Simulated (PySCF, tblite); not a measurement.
# C₇H₁₁Ga: geometry, infrared bands and NMR shifts

What infrared bands and NMR shifts should C₇H₁₁Ga (`CC#CC[C]1([GaH2])CC1`) show?

The runs use tblite 0.8.0 and PySCF 2.14.0, with density-fitted response routines of our own; the level of theory stands in each step. All values are computed, except where a source is named. Atoms count from 0, in the outputs and in this text.

## (1) Starting geometry

19 atoms, charge 0, multiplicity 1; geometry from: force field or distance geometry start.

Bonds of the start (Å): C0–C1 1.49, C1–C2 1.19, C2–C3 1.48, C3–C4 1.51, C4–Ga5 1.91, C4–C6 1.54, C6–C7 1.50, C7–C4 1.48, C0–H8 1.09, C0–H9 1.11, C0–H10 1.11, C3–H11 1.10, C3–H12 1.11, Ga5–H13 1.56, Ga5–H14 1.62, C6–H15 1.09, C6–H16 1.11, C7–H17 1.11, C7–H18 1.11.

## (2) Relaxing the molecule with GFN2-xTB

The job: settings as JSON, then the geometry in Å.

```
{"job": {"kind": "relax", "xc": "GFN2-xTB", "basis": "xTB"}, "charge": 0, "multiplicity": 1}
C      3.511100    -0.096200     0.575300
C      2.191800    -0.012400    -0.106300
C      1.134400     0.028900    -0.649400
C     -0.183100     0.109700    -1.322300
C     -1.217900     0.146200    -0.225500
Ga    -0.899400     1.699300     0.831500
C     -2.508400    -0.553100    -0.678900
C     -1.703600    -1.061000     0.482700
H      3.562100    -1.009800     1.174100
H      4.341500    -0.153800    -0.163800
H      3.701900     0.838200     1.141700
H     -0.217300     0.991500    -1.973300
H     -0.368900    -0.802000    -1.923100
H     -1.944800     2.857800     0.901500
H     -0.283200     1.031400     2.170300
H     -2.439000    -1.139900    -1.595300
H     -3.419200     0.053600    -0.510300
H     -1.196700    -2.045700     0.354200
H     -2.071000    -0.873300     1.509500
```

The run is started by

```bash
$ OMP_NUM_THREADS=1 python probes_run.py task.json out
```

One launch serves the whole session: the jobs run in the order shown.

Log:

```text
step      E/eV     max force
  0    -588.75024    2.658
  1    -588.86030    5.691
  2    -589.08349    1.194
  3    -589.16606    0.820
  4    -589.27211    0.718
  5    -589.34009    0.647
  6    -589.41152    0.560
  7    -589.44553    0.425
  8    -589.46893    0.306
  9    -589.48785    0.328
 10    -589.50404    0.296
 11    -589.51568    0.257
 12    -589.52430    0.256
 13    -589.53258    0.245
 14    -589.54116    0.237
 15    -589.54831    0.259
 16    -589.55345    0.190
 17    -589.55752    0.181
 18    -589.56147    0.147
 19    -589.56558    0.181
 20    -589.56987    0.205
 21    -589.57444    0.191
 22    -589.57901    0.174
 23    -589.58273    0.148
 24    -589.58546    0.160
 25    -589.58809    0.153
 26    -589.59126    0.146
 27    -589.59466    0.130
 28    -589.59755    0.143
 29    -589.59967    0.143
 30    -589.60157    0.107
 31    -589.60373    0.106
 32    -589.60593    0.107
 33    -589.60785    0.111
 34    -589.60953    0.097
 35    -589.61125    0.106
 36    -589.61322    0.103
 37    -589.61564    0.129
 38    -589.61874    0.180
 39    -589.62271    0.192
 40    -589.62715    0.152
 41    -589.63102    0.136
 42    -589.63359    0.092
 43    -589.63508    0.092
 44    -589.63644    0.097
 45    -589.63805    0.095
 46    -589.63954    0.102
 47    -589.64092    0.103
 48    -589.64216    0.085
 49    -589.64365    0.082
 50    -589.64495    0.085
 51    -589.64703    0.146
 52    -589.64917    0.154
 53    -589.65145    0.105
 54    -589.65365    0.104
 55    -589.65624    0.135
 56    -589.65945    0.178
 57    -589.66306    0.212
 58    -589.66855    0.223
 59    -589.67691    0.190
 60    -589.68709    0.268
 61    -589.69635    0.327
 62    -589.70783    0.348
 63    -589.71101    0.247
 64    -589.71874    0.155
 65    -589.72111    0.136
 66    -589.72543    0.146
 67    -589.72778    0.133
 68    -589.73003    0.113
 69    -589.73187    0.112
 70    -589.73473    0.108
 71    -589.73755    0.133
 72    -589.73981    0.104
 73    -589.74127    0.107
 74    -589.74241    0.096
 75    -589.74349    0.077
 76    -589.74448    0.054
 77    -589.74522    0.057
 78    -589.74589    0.059
 79    -589.74659    0.065
 80    -589.74722    0.061
 81    -589.74777    0.062
 82    -589.74835    0.066
 83    -589.74915    0.064
 84    -589.75023    0.061
 85    -589.75137    0.078
 86    -589.75225    0.083
 87    -589.75295    0.079
 88    -589.75368    0.065
 89    -589.75445    0.041
 90    -589.75511    0.049
 91    -589.75561    0.051
 92    -589.75607    0.051
 93    -589.75663    0.048
 94    -589.75735    0.054
 95    -589.75799    0.059
 96    -589.75848    0.051
 97    -589.75896    0.046
 98    -589.75967    0.056
 99    -589.76073    0.056
100    -589.76187    0.063
101    -589.76267    0.046
102    -589.76313    0.047
103    -589.76350    0.046
104    -589.76393    0.049
105    -589.76441    0.045
106    -589.76485    0.089
107    -589.76508    0.237
108    -589.76569    0.056
109    -589.76621    0.101
110    -589.76673    0.109
111    -589.76702    0.053
112    -589.76722    0.033
113    -589.76736    0.054
114    -589.76749    0.039
115    -589.76761    0.029
116    -589.76776    0.039
117    -589.76796    0.069
118    -589.76822    0.075
119    -589.76852    0.056
120    -589.76882    0.038
121    -589.76906    0.048
122    -589.76924    0.061
123    -589.76936    0.047
124    -589.76945    0.022
125    -589.76954    0.028
126    -589.76970    0.070
127    -589.77002    0.119
128    -589.77064    0.165
129    -589.77167    0.166
130    -589.77293    0.122
131    -589.77416    0.073
132    -589.77510    0.076
133    -589.77578    0.217
134    -589.77661    0.140
135    -589.77822    0.083
136    -589.77884    0.093
137    -589.77930    0.078
138    -589.77954    0.039
139    -589.77972    0.031
140    -589.77987    0.048
141    -589.77999    0.043
142    -589.78005    0.024
143    -589.78011    0.015
144    -589.78015    0.028
145    -589.78019    0.031
146    -589.78025    0.024
147    -589.78031    0.016
148    -589.78038    0.017
149    -589.78044    0.028
150    -589.78052    0.033
151    -589.78063    0.029
152    -589.78079    0.026
153    -589.78096    0.030
154    -589.78112    0.043
155    -589.78129    0.046
156    -589.78150    0.038
157    -589.78177    0.033
158    -589.78200    0.036
159    -589.78216    0.032
160    -589.78226    0.029
161    -589.78238    0.030
162    -589.78261    0.063
163    -589.78288    0.086
164    -589.78322    0.089
165    -589.78356    0.059
166    -589.78393    0.041
167    -589.78431    0.057
168    -589.78459    0.057
169    -589.78480    0.085
170    -589.78504    0.046
171    -589.78523    0.030
172    -589.78532    0.026
173    -589.78540    0.020
174    -589.78547    0.017
175    -589.78555    0.028
176    -589.78561    0.036
177    -589.78567    0.033
178    -589.78572    0.021
179    -589.78575    0.019
180    -589.78577    0.014
181    -589.78580    0.010
182    -589.78581    0.009
```

Along the way: (not every step is listed)

```
step  energy from step 0 (eV)  largest force (eV/Å)
   0                   0.0000                2.6584
   1                  -0.1101                5.6908
   2                  -0.3333                1.1939
   3                  -0.4158                0.8204
   4                  -0.5219                0.7175
   5                  -0.5899                0.6469
   6                  -0.6613                0.5600
   7                  -0.6953                0.4250
   8                  -0.7187                0.3060
  24                  -0.8352                0.1605
  40                  -0.8769                0.1520
  56                  -0.9092                0.1784
  72                  -0.9896                0.1037
  88                  -1.0034                0.0654
 104                  -1.0137                0.0491
 120                  -1.0186                0.0375
 136                  -1.0286                0.0931
 152                  -1.0306                0.0259
 168                  -1.0344                0.0570
 177                  -1.0354                0.0328
 178                  -1.0355                0.0209
 179                  -1.0355                0.0193
 180                  -1.0355                0.0145
 181                  -1.0356                0.0104
 182                  -1.0356                0.0089
```

Distances of close pairs at the start and the end, largest changes first:

```
   bond  before (Å)  after (Å)  change (Å)
 C4–Ga5       1.905      2.031      +0.125
Ga5–H14       1.618      1.570      -0.048
  C0–C1       1.487      1.452      -0.035
 C7–H17       1.115      1.082      -0.033
  C3–C4       1.508      1.541      +0.032
  C4–C7       1.481      1.513      +0.032
  C4–C6       1.536      1.505      -0.031
  C2–C3       1.482      1.453      -0.029
```

The final coordinates are the input of the step that follows.

## (3) Harmonic vibrations with GFN2-xTB

The job: settings as JSON, then the geometry in Å.

```
{"job": {"kind": "ir", "xc": "GFN2-xTB", "basis": "xTB"}, "charge": 0, "multiplicity": 1}
C      3.253387     0.515702     0.644837
C      2.015187     0.206223    -0.048122
C      1.108304    -0.128386    -0.778501
C     -0.181346    -0.396783    -1.390697
C     -1.204213    -0.087313    -0.280937
Ga    -0.219284     1.107880     1.032812
C     -2.663541    -0.236286    -0.616946
C     -2.005534    -1.252192     0.258830
H      3.673561    -0.388639     1.085322
H      3.977570     0.948060    -0.045891
H      3.048996     1.235407     1.441682
H     -0.325977     0.271244    -2.246141
H     -0.244145    -1.430930    -1.742817
H      0.150955     2.617085     0.806000
H     -0.004165     0.607311     2.505329
H     -2.919789    -0.533228    -1.625824
H     -3.374939     0.449395    -0.174698
H     -1.839212    -2.241169    -0.146884
H     -2.255621    -1.254130     1.315184
```

Log:

```text
mode    cm-1     km/mol
  1      31.1      0.35
  2      70.2      1.15
  3      72.8      0.36
  4     120.9      2.54
  5     168.6     12.03
  6     197.8      1.31
  7     212.1      0.28
  8     234.1     22.28
  9     256.4      6.15
 10     282.1      3.60
 11     325.1      8.71
 12     404.0    113.15
 13     442.5     31.67
 14     466.9    216.46
 15     483.7     32.19
 16     712.8    429.14
 17     784.3      7.50
 18     804.6      0.79
 19     839.4      6.93
 20     886.3      2.27
 21     910.0      1.43
 22     985.1      1.93
 23    1016.0      7.09
 24    1022.2      7.30
 25    1027.9      4.78
 26    1059.8      0.30
 27    1065.6      1.71
 28    1123.9      0.82
 29    1143.7      0.64
 30    1151.6     11.85
 31    1175.6     27.99
 32    1254.2     10.16
 33    1334.9      0.86
 34    1382.3      9.38
 35    1434.0      1.16
 36    1442.0      4.27
 37    1443.7      7.85
 38    1444.0      0.87
 39    1477.7      0.47
 40    1591.5    233.82
 41    1634.8    760.18
 42    2309.9      9.41
 43    2921.8     27.33
 44    2939.0     34.65
 45    2963.7     12.51
 46    3000.9     14.23
 47    3004.2     15.38
 48    3010.5     20.79
 49    3047.1     22.75
 50    3052.4     27.12
 51    3064.3     72.93
```

The strongest bands and the atoms that carry them (share of the mass-weighted mode):

| cm⁻¹ | km/mol | atoms |
| --- | --- | --- |
| 404 | 113.2 | H13 33 %, H14 27 %, C4 11 % |
| 467 | 216.5 | H13 47 %, H14 31 % |
| 484 | 32.2 | C2 46 %, C4 13 %, C6 10 % |
| 713 | 429.1 | H14 51 %, H13 46 % |
| 1592 | 233.8 | H14 50 %, H13 49 % |
| 1635 | 760.2 | H13 50 %, H14 48 % |
| 2939 | 34.6 | H12 59 %, H11 37 % |
| 3064 | 72.9 | H17 45 %, H15 31 %, H16 14 % |

## (4) NMR shieldings: PBE0/pcSseg-1

Settings changed since step 3:

```diff
@@ -1,2 +1,2 @@
-{"job": {"kind": "ir", "xc": "GFN2-xTB", "basis": "xTB"}, "charge": 0, "multiplicity": 1}
+{"job": {"kind": "nmr", "xc": "PBE0", "basis": "pcSseg-1"}, "charge": 0, "multiplicity": 1}
 C      3.253387     0.515702     0.644837
```

Level: GIAO PBE0/pcSseg-1 NMR shielding, non-relativistic, gas phase.

Log:

```text
coarse grid: 70872 points
cycle   1  E = -2197.1802482117  dE =  4.988e-01  |g| = 9.940e-01  |ddm| = 4.298e+00
cycle   2  E = -2197.1339847475  dE =  4.626e-02  |g| = 1.139e+00  |ddm| = 1.307e+00
cycle   3  E = -2197.2752233882  dE = -1.412e-01  |g| = 1.090e-01  |ddm| = 8.082e-01
cycle   4  E = -2197.2762694015  dE = -1.046e-03  |g| = 7.162e-02  |ddm| = 1.554e-01
cycle   5  E = -2197.2774818246  dE = -1.212e-03  |g| = 1.829e-02  |ddm| = 7.087e-02
cycle   6  E = -2197.2775563213  dE = -7.450e-05  |g| = 5.127e-03  |ddm| = 1.905e-02
cycle   7  E = -2197.2775623867  dE = -6.065e-06  |g| = 1.223e-03  |ddm| = 6.044e-03
final grid: 150840 points
cycle   8  E = -2197.2776075165  dE =  2.600e-07  |g| = 1.690e-03  |ddm| = 4.592e-03
cycle   9  E = -2197.2776064730  dE =  1.044e-06  |g| = 2.706e-03  |ddm| = 4.626e-03
cycle  10  E = -2197.2776081607  dE = -1.688e-06  |g| = 4.197e-04  |ddm| = 2.603e-03
cycle  11  E = -2197.2776082030  dE = -4.229e-08  |g| = 6.800e-05  |ddm| = 4.255e-04
cycle  12  E = -2197.2776082042  dE = -1.175e-09  |g| = 7.561e-06  |ddm| = 7.931e-05
cycle  13  E = -2197.2776082042  dE = -9.550e-12  |g| = 2.804e-06  |ddm| = 9.802e-06
converged SCF energy = -2197.2776082042

GIAO shielding tensors (ppm)
atom      isotropic    diamagn.    paramagn.     s11        s22        s33       span
  0 C      181.851     250.210     -68.358    172.439    176.050    197.065     24.627
  1 C      102.368     270.665    -168.297     15.815     33.510    257.778    241.962
  2 C       91.966     259.882    -167.916    -18.244     14.693    279.450    297.694
  3 C      156.585     253.859     -97.274    138.508    154.644    176.603     38.095
  4 C      172.329     255.218     -82.889    130.564    161.241    225.181     94.617
  5 Ga    1349.634    2638.637   -1289.003   1263.061   1357.336   1428.505    165.444
  6 C      175.366     255.035     -79.670    142.931    176.845    206.321     63.391
  7 C      167.976     251.786     -83.810    123.626    174.216    206.087     82.461
  8 H       29.631      28.227       1.405     24.266     27.585     37.043     12.777
  9 H       29.598      26.717       2.881     24.175     27.253     37.366     13.191
 10 H       29.683      29.951      -0.268     23.554     29.832     35.664     12.109
 11 H       28.797      31.051      -2.254     23.660     27.963     34.767     11.107
 12 H       30.258      31.797      -1.539     25.371     28.879     36.523     11.152
 13 H       25.927      29.813      -3.886     19.967     22.050     35.766     15.799
 14 H       26.205      30.612      -4.407     20.908     21.741     35.968     15.060
 15 H       31.379      31.806      -0.427     25.811     28.276     40.050     14.240
 16 H       31.061      31.702      -0.641     24.925     27.542     40.716     15.791
 17 H       31.207      32.165      -0.958     26.266     28.173     39.180     12.913
 18 H       30.869      31.882      -1.013     24.936     27.717     39.954     15.019
```

Wall time 62 s (1 thread of Arm Neoverse V1, shared host); peak memory 1.1 GiB.

Shifts follow as δ = σ(reference) − σ, with reference shieldings (ppm) from runs at the same level and on the same kind of geometry: ¹H TMS 31.72, ¹³C TMS 186.9. The references are single molecules in the gas phase. Atoms listed in one row are averaged.

```csv
atoms,environment,σ (ppm),δ (ppm)
C2,alkyne carbon,92.0,95.0
C1,alkyne carbon,102.4,84.6
C3,propargylic sp3 CH2,156.6,30.3
"C6, C7",three-membered-ring carbon,171.7,15.3
C4,three-membered-ring carbon,172.3,14.6
C0,propargylic methyl carbon,181.9,5.1
"H13, H14",hydrogen on a Ga bonded to C,26.07,5.65
"H11, H12",hydrogen on a propargylic sp3 CH2,29.53,2.19
"H8, H9, H10",hydrogen on a propargylic methyl carbon,29.64,2.08
"H16, H18",hydrogen on a three-membered-ring carbon,30.97,0.75
"H15, H17",hydrogen on a three-membered-ring carbon,31.29,0.42
Ga5,"Ga bonded to C, 2 H",1350,–
```

The run also stored atomic charges by several schemes (e):

```csv
atoms,Mulliken,IAO,Hirshfeld,ESP fit
C0,-0.17,-0.43,-0.09,-0.43
C1,-0.32,-0.05,-0.02,0.05
C2,-0.08,-0.03,-0.02,-0.16
C3,-0.02,-0.26,-0.06,-0.22
C4,-0.77,-0.25,-0.11,-0.23
Ga5,0.63,0.47,0.33,0.73
"C6, C7",-0.15,-0.28,-0.10,-0.30
```

Mayer bond orders: C0–C1 1.20, C1–C2 2.43, C2–C3 1.15, C3–C4 0.99, C4–Ga5 0.66, C4–C6 0.97, C6–C7 0.98, C7–C4 0.92.

Ring of atoms C4, C6, C7: NICS(0) -43.4, NICS(1) -8.7, NICS(1)zz -21.4 ppm (means of both faces).

In rings of three or four atoms NICS is ruled by the nearby σ bonds, so it says little on aromaticity.

Orbitals, density, ELF and potential are computed afterwards from the orbital file.

Frontier orbitals at PBE0/pcSseg-1, with the share of their density that lies nearest to each atom:

```
orbital  energy (eV)                                      lies on
   HOMO        -7.12                   C4 29 %; H13 17 %; C7 15 %
   LUMO        -0.51  Ga5 31 %; C2 14 %; H13, H14 about 13 % each
```

ELF in a plane through or near 7 of the atoms.

Values, 10 rows by 14 columns:
```
0.00 0.00 0.00 0.00 0.00 0.00 0.00 0.00 0.00 0.00 0.00 0.00 0.00 0.00
0.00 0.00 0.00 0.00 0.00 0.02 0.16 0.06 0.00 0.00 0.00 0.00 0.00 0.00
0.00 0.00 0.00 0.00 0.00 0.49 0.90 0.55 0.02 0.00 0.00 0.00 0.00 0.00
0.00 0.00 0.06 0.94 0.02 0.26 0.18 0.19 0.16 0.01 0.28 0.06 0.00 0.00
0.00 0.00 0.24 1.00 0.49 0.15 0.11 0.20 0.71 0.34 0.75 0.16 0.00 0.00
0.00 0.01 0.56 0.60 0.88 0.44 0.67 0.27 0.26 0.53 0.71 0.26 0.00 0.00
0.00 0.01 0.93 0.91 0.33 0.87 0.15 0.34 0.63 0.02 0.89 0.54 0.00 0.00
0.00 0.00 0.01 0.01 0.04 0.40 0.27 0.42 0.85 0.03 0.00 0.00 0.00 0.00
0.00 0.00 0.00 0.00 0.00 0.00 0.00 0.02 0.05 0.00 0.00 0.00 0.00 0.00
0.00 0.00 0.00 0.00 0.00 0.00 0.00 0.00 0.00 0.00 0.00 0.00 0.00 0.00
```
The map spans 13.2 Å across and 10.0 Å up, centred on the molecule. Atoms in the plane (x, y in Å): C1 (-2.0, -0.5), C2 (-0.9, -1.1), C3 (0.6, -1.3), C4 (1.2, 0.1), C6 (2.7, 0.2), H9 (-4.0, -0.8), H10 (-3.5, 0.9).

On the surface of density 0.002 e/bohr³ the electrostatic potential runs from -0.79 to 1.13 V.

## (5) Results

| quantity | value |
| --- | --- |
| strongest single infrared mode (GFN2-xTB) | 1635 cm⁻¹, 760 km/mol |
| zero-point energy (GFN2-xTB) | 90.4 kcal/mol |
| ¹³C shifts against TMS (PBE0/pcSseg-1, means over atoms taken as alike) | 95.0, 84.6, 30.3, 15.3, 14.6, 5.1 ppm |
| ¹H shifts against TMS (PBE0/pcSseg-1, means over atoms taken as alike) | 5.65, 2.19, 2.08, 0.75, 0.42 ppm |
| shieldings of Ga (PBE0/pcSseg-1) | Ga5 1349.6 ppm |
| surface potential, least and greatest | -0.79 V and 1.13 V |

The optimisation took 182 steps and gained 1.036 eV; among the close pairs (by a distance rule), C4–Ga5 changed most, from 1.905 to 2.031 Å. No mode is imaginary among the 51: a minimum at this level. The strongest single mode, at 1635 cm⁻¹, moves mainly H13 and H14. GFN2-xTB is a fitted tight-binding method: band positions and strengths are rough. Its intensities can rank the bands wrongly. At PBE0/pcSseg-1: The widest tensor belongs to C2: span 298 ppm, with a paramagnetic part of -168 ppm. At PBE0/pcSseg-1, counted by nearest atom on the grid, the HOMO lies on C4 29 %; H13 17 %, the LUMO on Ga5 31 %; C2 14 %. Spin-orbit coupling is left out, which matters for shieldings and couplings at and beside the heavy atoms.
